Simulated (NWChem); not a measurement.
System meant: CF3O2S, doublet; SMILES FC(F)([S](=O)=O)F

The following NWChem deck was run.

```
start job
memory heap 200 mb stack 900 mb global 1100 mb
geometry units angstroms noautoz
  O     -1.300622    -1.480781     0.202623
  S      0.000287    -1.009479    -0.330440
  O      1.300028    -1.481059     0.205209
  C      0.000108     0.886664     0.016060
  F     -0.001831     1.103431     1.324301
  F      1.090584     1.404180    -0.535109
  F     -1.088544     1.404546    -0.538381
end
basis spherical
  O library def2-svp
  S library def2-svp
  C library def2-svp
  F library def2-svp
end
dft
  odft
  mult 2
  xc xpbe96 cpbe96
  iterations 4
  mulliken
end
task dft energy
```

End of the output:

```
     --------------------------
     Expectation value of S2:
     --------------------------
      <S2> =      0.7514 (Exact =     0.7500)

 center of mass
 --------------
 x =   0.00335812 y =   0.05569357 z =   0.00000000

 moments of inertia (a.u.)
 ------------------
        1104.276350951031          -0.000007316513           0.000000000000
          -0.000007316513         529.521506488132           0.000000000000
           0.000000000000           0.000000000000         925.313942314908

     Multipole analysis of the density
     ---------------------------------

     L   x y z        total         alpha         beta         nuclear
     -   - - -        -----         -----         ----         -------
     0   0 0 0     -0.000000    -33.000000    -32.000000     65.000000

     1   1 0 0     -0.118551      0.030410     -0.148961      0.000000
     1   0 1 0     -0.553000      0.802741     -1.355742      0.000000
     1   0 0 1      0.000000     -0.000000      0.000000      0.000000

     2   2 0 0    -30.828973    -58.293930    -56.032271     83.497228
     2   1 1 0      0.172105      0.005823      0.012131      0.154152
     2   1 0 1     -0.000000     -0.000000     -0.000000      0.000000
     2   0 2 0    -30.794998   -201.858623   -195.196283    366.259908
     2   0 1 1     -0.000000     -0.000000     -0.000000      0.000000
     2   0 0 2    -32.228440   -104.731926   -100.415614    172.919099

 ------------------------------------------------------------------------
 dft energy failed                                                                                  0
 ------------------------------------------------------------------------
 ------------------------------------------------------------------------
  current input line :
    25: task dft energy
 ------------------------------------------------------------------------
 ------------------------------------------------------------------------
 This type of error is most commonly associated with calculations not reaching convergence criteria
 ------------------------------------------------------------------------
 For more information see the NWChem manual at https://nwchemgit.github.io

0:dft energy failed:Received an Error in Communication
```

Find the fault in this run and fix the input.

The run did not converge; its last values are not results. Cause: the SCF was allowed too few iterations. This input runs:
```
start job
memory heap 200 mb stack 900 mb global 1100 mb
geometry units angstroms noautoz
  O     -1.300622    -1.480781     0.202623
  S      0.000287    -1.009479    -0.330440
  O      1.300028    -1.481059     0.205209
  C      0.000108     0.886664     0.016060
  F     -0.001831     1.103431     1.324301
  F      1.090584     1.404180    -0.535109
  F     -1.088544     1.404546    -0.538381
end
basis spherical
  * library def2-svp
end
dft
  odft
  mult 2
  xc xpbe96 cpbe96
  iterations 150
  mulliken
end
task dft energy
```
It converges to -885.04716 Ha (PBE/def2-SVP, spin-unrestricted).
